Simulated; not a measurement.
Run this with the program through its Python package and show what comes out.

`chalose_methods.py`
```python
# -*- coding: utf-8 -*-
"""CHAlOSe at several levels of theory."""

from dataclasses import dataclass
import warnings

import dft as az


@dataclass(frozen=True)
class RunConfig:
    basis_set: str = "def2-SVP"


opts = RunConfig()


def main():
    warnings.simplefilter("ignore", az.DeckWarning)

    geometry_ang = [
        ("Se", [-2.028, -1.3043, 0.6076]),
        ("C", [-0.491, -0.6326, 0.2398]),
        ("O", [0.9315, -0.9717, 0.1928]),
        ("Al", [0.6668, 0.6918, -0.2832]),
        ("H", [0.9706, 2.1431, -0.7985]),
    ]
    geometry = az.Crystal.molecule()
    for symbol, xyz in geometry_ang:
        geometry = geometry.atom(symbol, xyz)

    model = geometry.calculation().basis(gaussian=opts.basis_set)

    methods = ["mp2", "ccsd", "ccsd_t"]
    reports = [model.correlation(m).run(threads=1).report for m in methods]
    print(f"Hartree-Fock reference {reports[0]['reference_energy_ev'] / 27.211386246:.6f} Ha")
    best = reports[-1]["free_energy_ev"] - reports[-1]["reference_energy_ev"]
    for method, each in zip(methods, reports):
        gained = each["free_energy_ev"] - each["reference_energy_ev"]
        print(f"{method:8s} total {each['free_energy_ev'] / 27.211386246:.6f} Ha  correlation {gained:9.4f} eV  ({100 * gained / best:.1f} % of the last)")


if __name__ == "__main__":
    main()
```

`python chalose_methods.py` gives:
```text
Hartree-Fock reference -2754.526493 Ha
mp2      total -2755.135823 Ha  correlation  -16.5807 eV  (94.9 % of the last)
ccsd     total -2755.143170 Ha  correlation  -16.7806 eV  (96.1 % of the last)
ccsd_t   total -2755.168362 Ha  correlation  -17.4661 eV  (100.0 % of the last)
```

What to keep in mind:
- Total energies depend on the basis set; only differences at equal settings carry meaning.
- The geometry is a force-field or estimated start, not a minimum of this method, and the basis set is short of its limit. A lower total doesn't mark the better method: functionals have no common bound, and MP2 and coupled cluster aren't variational.
- Inner cores stay frozen; a filled d shell under the valence of the heavier atoms is correlated with it.
- Run time: 10 s on 1 thread of Arm Neoverse V2 (shared host), peak memory 0.29 GiB.
